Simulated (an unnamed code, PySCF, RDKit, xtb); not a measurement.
# CHGeO+: from the formula to a structure, part 2 of 2

Given the formula CHGeO+ (charge +1) and nothing else, which arrangement of the atoms is the most stable in the gas at 298.15 K, and what are its properties?

xtb, the unnamed code and PySCF; isolated molecules. The steps go on from the part before.

### 13 Frequencies after a tight-binding relaxation (GFN2-xTB)

The input, start.xyz:

```xyz
4
c325a
C     -1.296374     1.070382    -2.729185
Ge    -0.130768    -0.097373    -1.147034
O     -1.862162     1.578929    -3.559358
H     -0.369249     1.240575    -0.298046
```

On the command line:

```
$ xtb start.xyz --gfn 2 --ohess tight --chrg 1
```

The log of the run, shortened:

```text
* xtb version 6.7.1
[...]
          :  # basis functions                  19          :
[...]
          :  # electrons                        14          :
[...]
          :  Hamiltonian                  GFN2-xTB          :
[...]
          :  net charge                          1          :
          :  unpaired electrons                  0          :
[...]
   *** convergence criteria satisfied after 11 iterations ***
[...]
   *** GEOMETRY OPTIMIZATION CONVERGED AFTER 9 ITERATIONS ***
[...]
   *** convergence criteria satisfied after 3 iterations ***
[...]
         ::                     SUMMARY                     ::
         :::::::::::::::::::::::::::::::::::::::::::::::::::::
         :: total energy              -8.112448818677 Eh    ::
         :: gradient norm              0.000030139425 Eh/a0 ::
         :: HOMO-LUMO gap              2.191792023877 eV    ::
         ::.................................................::
         :: SCC energy                -8.195819746263 Eh    ::
         :: -> isotropic ES            0.111674256083 Eh    ::
         :: -> anisotropic ES         -0.009835791782 Eh    ::
         :: -> anisotropic XC          0.002273597446 Eh    ::
         :: -> dispersion             -0.001389612171 Eh    ::
         :: repulsion energy           0.083370927586 Eh    ::
         :: add. restraining           0.000000000000 Eh    ::
         :: total charge               1.000000000000 e     ::
         :::::::::::::::::::::::::::::::::::::::::::::::::::::
[...]
         7        2.0000           -0.6634672             -18.0539 (HOMO)
         8                         -0.5829203             -15.8621 (LUMO)
[...]
     #   Z          covCN         q      C6AA      α(0)
     1   6 C        1.651     0.212    26.603     8.372
     2  32 Ge       1.677     0.534   242.199    32.545
     3   8 O        0.856     0.173    12.985     4.831
     4   1 H        0.881     0.081     1.979     2.202
[...]
molecular dipole:
                 x           y           z       tot (Debye)
 q only:       -1.291       0.999      -3.439
   full:       -1.026       0.469      -3.360       9.010
molecular quadrupole (traceless):
[...]
          | TOTAL ENERGY               -8.112448818677 Eh   |
          | TOTAL ENTHALPY             -8.095308593817 Eh   |
          | TOTAL FREE ENERGY          -8.128085259890 Eh   |
          | GRADIENT NORM               0.000030124383 Eh/α |
[...]
```

### 14 Electronic excitations (TD-CAM-B3LYP/def2-SVPD)

An in-house driver calls PySCF's response routines at TD-CAM-B3LYP/def2-SVPD; it has no typed input.

The log of the run:

```text
coarse grid: 20248 points
cycle   1  E = -2190.1917580627  dE = -1.793e-01  |g| = 7.636e-01  |ddm| = 2.170e+00
cycle   2  E = -2189.9248841036  dE =  2.669e-01  |g| = 1.485e+00  |ddm| = 1.624e+00
cycle   3  E = -2190.3203650413  dE = -3.955e-01  |g| = 1.567e-01  |ddm| = 9.423e-01
cycle   4  E = -2190.3230988059  dE = -2.734e-03  |g| = 4.117e-02  |ddm| = 1.878e-01
cycle   5  E = -2190.3233534804  dE = -2.547e-04  |g| = 4.368e-03  |ddm| = 4.899e-02
cycle   6  E = -2190.3233594398  dE = -5.959e-06  |g| = 1.439e-03  |ddm| = 1.256e-02
final grid: 40832 points
cycle   7  E = -2190.3233420254  dE = -3.329e-07  |g| = 1.362e-03  |ddm| = 3.393e-03
cycle   8  E = -2190.3233416290  dE =  3.964e-07  |g| = 2.091e-03  |ddm| = 2.639e-03
cycle   9  E = -2190.3233423883  dE = -7.593e-07  |g| = 3.458e-04  |ddm| = 1.401e-03
cycle  10  E = -2190.3233424084  dE = -2.010e-08  |g| = 4.787e-05  |ddm| = 2.700e-04
cycle  11  E = -2190.3233424093  dE = -9.104e-10  |g| = 1.625e-05  |ddm| = 8.842e-05
converged SCF energy = -2190.3233424093

Static polarisability (au): isotropic 37.617, principal 27.259 35.518 50.074

Singlet excitations
state   eV       nm        f      main configurations
  1   2.8632    433.0   0.00704   H->L 0.99
  2   5.5083    225.1   0.05913   H->L+1 0.71, H->L+2 0.26
  3   6.3030    196.7   0.00065   H->L+3 0.79, H-1->L 0.20
  4   6.3692    194.7   0.06427   H->L+2 0.72, H->L+1 0.25
  5   6.6253    187.1   0.01978   H-1->L 0.78, H->L+3 0.20
  6   8.5651    144.8   0.18492   H->L+4 0.55, H-1->L+1 0.31, H-1->L+2 0.12
  7   8.5703    144.7   0.00053   H-3->L 0.70, H-3->L+3 0.26
  8   9.0866    136.4   0.00659   H-2->L 0.65, H-3->L+1 0.13, H-3->L+2 0.11

Triplet excitations (Tamm-Dancoff, eV): 1.9015 4.2784 5.5246
```

The roots found:

```
excited state  energy (eV)  strength
            1        2.863    0.0070
            2        5.508    0.0591
            3        6.303    0.0006
            4        6.369    0.0643
            5        6.625    0.0198
            6        8.565    0.1849
            7        8.570    0.0005
            8        9.087    0.0066
```

### 15 NMR shieldings (GIAO PBE0/pcSseg-1)

An in-house driver calls PySCF's response routines at GIAO PBE0/pcSseg-1; it has no typed input.

The log of the run:

```text
coarse grid: 20248 points
cycle   1  E = -2189.8280766603  dE = -1.818e-01  |g| = 1.046e+00  |ddm| = 1.931e+00
cycle   2  E = -2189.3324047106  dE =  4.957e-01  |g| = 1.919e+00  |ddm| = 1.695e+00
cycle   3  E = -2189.9307742355  dE = -5.984e-01  |g| = 4.889e-01  |ddm| = 9.602e-01
cycle   4  E = -2189.9672222656  dE = -3.645e-02  |g| = 5.807e-02  |ddm| = 2.393e-01
cycle   5  E = -2189.9675394056  dE = -3.171e-04  |g| = 4.910e-03  |ddm| = 2.206e-02
cycle   6  E = -2189.9675440614  dE = -4.656e-06  |g| = 1.891e-03  |ddm| = 7.797e-03
final grid: 40832 points
cycle   7  E = -2189.9675396988  dE =  1.371e-06  |g| = 3.335e-03  |ddm| = 3.918e-03
cycle   8  E = -2189.9675307158  dE =  8.983e-06  |g| = 7.744e-03  |ddm| = 5.560e-03
cycle   9  E = -2189.9675420521  dE = -1.134e-05  |g| = 5.001e-04  |ddm| = 3.350e-03
cycle  10  E = -2189.9675421253  dE = -7.322e-08  |g| = 1.500e-05  |ddm| = 5.573e-04
cycle  11  E = -2189.9675421254  dE = -7.276e-11  |g| = 5.142e-06  |ddm| = 2.557e-05
converged SCF energy = -2189.9675421254

GIAO shielding tensors (ppm)
atom      isotropic    diamagn.    paramagn.     s11        s22        s33       span
  0 C       -1.604     260.374    -261.978   -152.855   -108.348    256.391    409.246
  1 Ge     323.935    2751.315   -2427.381  -2130.022   1005.542   2096.284   4226.306
  2 O     -144.241     396.363    -540.604   -378.455   -315.500    261.231    639.686
  3 H       21.785      24.114      -2.328     14.277     18.764     32.315     18.038
```

Isotropic shieldings (absolute, not shifts):

```
atoms  shielding (ppm)
   C1             -1.6
  Ge2            323.9
   O3           -144.2
   H4            21.79
```

### 16 One electron fewer at the same geometry (PBE0/def2-TZVPD)

The input, input.yaml:

```yaml
crystal:
  periodic: [false, false, false]
  atoms:
    - {symbol: C, position_ang: [-1.296374, 1.070382, -2.729185]}
    - {symbol: Ge, position_ang: [-0.130768, -0.097373, -1.147034]}
    - {symbol: O, position_ang: [-1.862162, 1.578929, -3.559358]}
    - {symbol: H, position_ang: [-0.369249, 1.240575, -0.298046]}
basis:
  gaussian: {orbitals: def2-TZVPD}
total_charge: 2
magnetization: {spin_polarized: true, initial_magnetization: 1}
hamiltonian: {xc: pbe0}
```

On the command line:

```
$ dft run input.yaml --threads 1 --pin off --max-ram 2610MiB --events-out events.jsonl --progress --plain --runs-dir runs
```

The log of the run:

```text
Warning: RAYON_NUM_THREADS=1 ignored (pool sized by the plan → 1); use --threads N
[... 2 set-up lines as earlier in the session ...]
  parameter a = 0.25
  parameter kappa = 0.804
  parameter beta = 0.06672455060314922
  exchange = (1 - a)*pbe_x(kappa = kappa, mu = beta*pi^2/3) + a*exact_x
  correlation = pbe_c(beta = beta)
835 factors; their error is unknown
mean field evaluation 1: about -59541.9622 eV, gradient 8.8e1 eV
mean field evaluation 2: about -59145.0279 eV, gradient 1.7e2 eV
mean field evaluation 4: about -59580.6176 eV, gradient 2.4e1 eV
mean field evaluation 8: about -59582.7289 eV, gradient 3.4e-1 eV
mean field evaluation 16: about -59582.9787 eV, gradient 1.4e-3 eV
mean field -59582.97867303 eV, -2189.6340794404 hartree, gradient 5.4e-5 eV, S^2 0.761394; 0 other end points of the search recorded, 0 dependent functions left out
reference -59582.97869707 eV, -2189.6340803238 hartree; 23, 22 occupied and 117, 118 virtual orbitals, 835 factors
Total energy: -59582.97869707 eV, -2189.6340803238 hartree
```

Run time: 19 s. Hardware: 1 thread of AMD EPYC (Zen 3), shared host.

Difference from the parent: 16.69 eV.

### 17 One electron more at the same geometry (PBE0/def2-TZVPD)

Changes to input.yaml since step 16:

```diff
@@ -9,4 +9,5 @@
   gaussian: {orbitals: def2-TZVPD}
-total_charge: 2
+total_charge: 0
 magnetization: {spin_polarized: true, initial_magnetization: 1}
-hamiltonian: {xc: pbe0}
+hamiltonian: {xc: {name: PBE0}}
+scf: {lower_state_search: off}
```

On the command line:

```
$ dft run input.yaml --threads 1 --pin off --max-ram 2610MiB --events-out events.jsonl --progress --plain --runs-dir runs
```

The log of the run, shortened:

```text
Warning: RAYON_NUM_THREADS=1 ignored (pool sized by the plan → 1); use --threads N
[... 2 set-up lines as earlier in the session ...]
[...]
835 factors; their error is unknown
[...]
mean field -59607.31687016 eV, -2190.5284916880 hartree, gradient 1.0e-6 eV, S^2 0.754222; 0 other end points of the search recorded, 0 dependent functions left out
reference -59607.31690157 eV, -2190.5284928422 hartree; 24, 23 occupied and 116, 117 virtual orbitals, 835 factors
Total energy: -59607.31690157 eV, -2190.5284928422 hartree
Checks for a lower state left out: stability, starts, cluster_reference, orbital_swaps, neighbouring_geometries, increment
```

It took 11 s on 1 thread of AMD EPYC (Zen 3), shared host.

Parent less the species with the added electron: 7.65 eV.

### 18 The triplet at the same geometry (PBE0/def2-TZVPD)

Changes to input.yaml since step 17:

```diff
@@ -8,6 +8,9 @@
 basis:
-  gaussian: {orbitals: def2-TZVPD}
-total_charge: 0
-magnetization: {spin_polarized: true, initial_magnetization: 1}
-hamiltonian: {xc: {name: PBE0}}
-scf: {lower_state_search: off}
+  gaussian:
+    orbitals: def2-TZVPD
+total_charge: 1
+magnetization:
+  spin_polarized: true
+  initial_magnetization: 2
+hamiltonian:
+  xc: pbe0
```

On the command line:

```
$ dft run input.yaml --threads 1 --pin off --max-ram 2610MiB --events-out events.jsonl --progress --plain --runs-dir runs
```

The log of the run, shortened:

```text
Warning: RAYON_NUM_THREADS=1 ignored (pool sized by the plan → 1); use --threads N
[... 7 set-up lines as earlier in the session ...]
835 factors; their error is unknown
mean field evaluation 1: about -59563.4971 eV, gradient 7.6e1 eV
mean field evaluation 2: about -59135.5378 eV, gradient 1.8e2 eV
mean field evaluation 4: about -59594.6040 eV, gradient 2.8e1 eV
mean field evaluation 8: about -59597.4601 eV, gradient 3.0e-1 eV
mean field evaluation 16: about -59597.7080 eV, gradient 1.6e-3 eV
mean field -59597.70803786 eV, -2190.1753736139 hartree, gradient 6.3e-5 eV, S^2 2.007783; 0 other end points of the search recorded, 0 dependent functions left out
reference -59597.70806510 eV, -2190.1753746149 hartree; 24, 22 occupied and 116, 118 virtual orbitals, 835 factors
Total energy: -59597.70806510 eV, -2190.1753746149 hartree
```

Wall time 15 s (1 thread of AMD EPYC (Zen 3), shared host).

It lies 1.96 eV above the singlet.

### 19 Stability of the closed-shell solution (PBE0/def2-SVP)

The input, job.py:

```python
from pyscf import gto, dft

mol = gto.M(
    atom='C -1.296374 1.070382 -2.729185; Ge -0.130768 -0.097373 -1.147034; O -1.862162 1.578929 -3.559358; H -0.369249 1.240575 -0.298046',
    basis='def2-svp',
    verbose=3,
    charge=1,
    max_memory=1860,
)

mf = dft.RKS(mol)
mf.xc = 'pbe0'
mf = mf.density_fit(auxbasis='def2-universal-jkfit')
mf.grids.level = 3
mf.max_cycle = 100
mf.kernel()
if not mf.converged:
    mf = mf.newton().run(mf.mo_coeff, mf.mo_occ)

e_tot = mf.e_tot
print('Final energy', e_tot)
mo_i, mo_e, stable_i, stable_e = mf.stability(internal=True, external=True, return_status=True)
print('stable: internal', stable_i, 'external', stable_e)
```

On the command line:

```
$ OMP_NUM_THREADS=1 python job.py
```

The log of the run:

```text
converged SCF energy = -2189.85184489602
Final energy -2189.851844896023
<class 'pyscf.df.df_jk.DFRKS'> wavefunction is stable in the internal stability analysis
<class 'pyscf.df.df_jk.DFRKS'> wavefunction is stable in the real -> complex stability analysis
<class 'pyscf.df.df_jk.DFRKS'> wavefunction is stable in the RHF/RKS -> UHF/UKS stability analysis
stable: internal True external True
```

### 20 Outcome

The summary covers parts 1 to 2.

| quantity | value |
| --- | --- |
| lowest structure found | [O][C][GeH] ‡, singlet, Cs |
| next finalist | [CH]1[O][Ge]1 ‡, singlet, 11.1 kcal/mol higher in G |
| share at equilibrium, among the finalists | 100.0 % |
| funnel | 12 starts, 9 minima at GFN2-xTB, 7 screening runs, 3 relaxed, 3 ranked |
| harmonic wavenumbers, lowest and highest (B3LYP/6-31G*) | 203 and 2297 cm⁻¹ |
| rotational constants, same geometry | 6.628, 0.09245, 0.09118 cm⁻¹ |
| HOMO energy (PBE0/def2-TZVPD) | -14.16 eV |
| LUMO energy (PBE0/def2-TZVPD) | -9.77 eV |
| HOMO–LUMO gap (PBE0/def2-TZVPD) | 4.39 eV |
| lowest excitation (TD-CAM-B3LYP/def2-SVPD) | 2.86 eV (f = 0.007) |
| lowest triplet excitation, same level, Tamm-Dancoff | 1.90 eV |
| vertical ionisation energy | 16.69 eV |
| vertical recombination energy (electron added) | 7.65 eV |
| vertical triplet less singlet | +1.96 eV |

The lowest structure found is `[O][C][GeH]` ‡. Among the finalists first place is clear (11.1 kcal/mol); structures outside the list aren't covered. HF/STO-3G, r2SCAN-D4/def2-SVP, B3LYP/6-31G*, HF/def2-TZVPP and MP2/def2-TZVPP already put its bonding pattern lowest among the structures in one piece; GFN2-xTB favours the singlet [CH]1[O][Ge]1 ‡. The search is not exhaustive (a finite list of starts, one conformer a finalist), so a lower isomer can't be ruled out.

‡ marks the bonded skeleton alone, with all bonds drawn single: no Lewis structure was assigned that passes a check against the bond lengths.
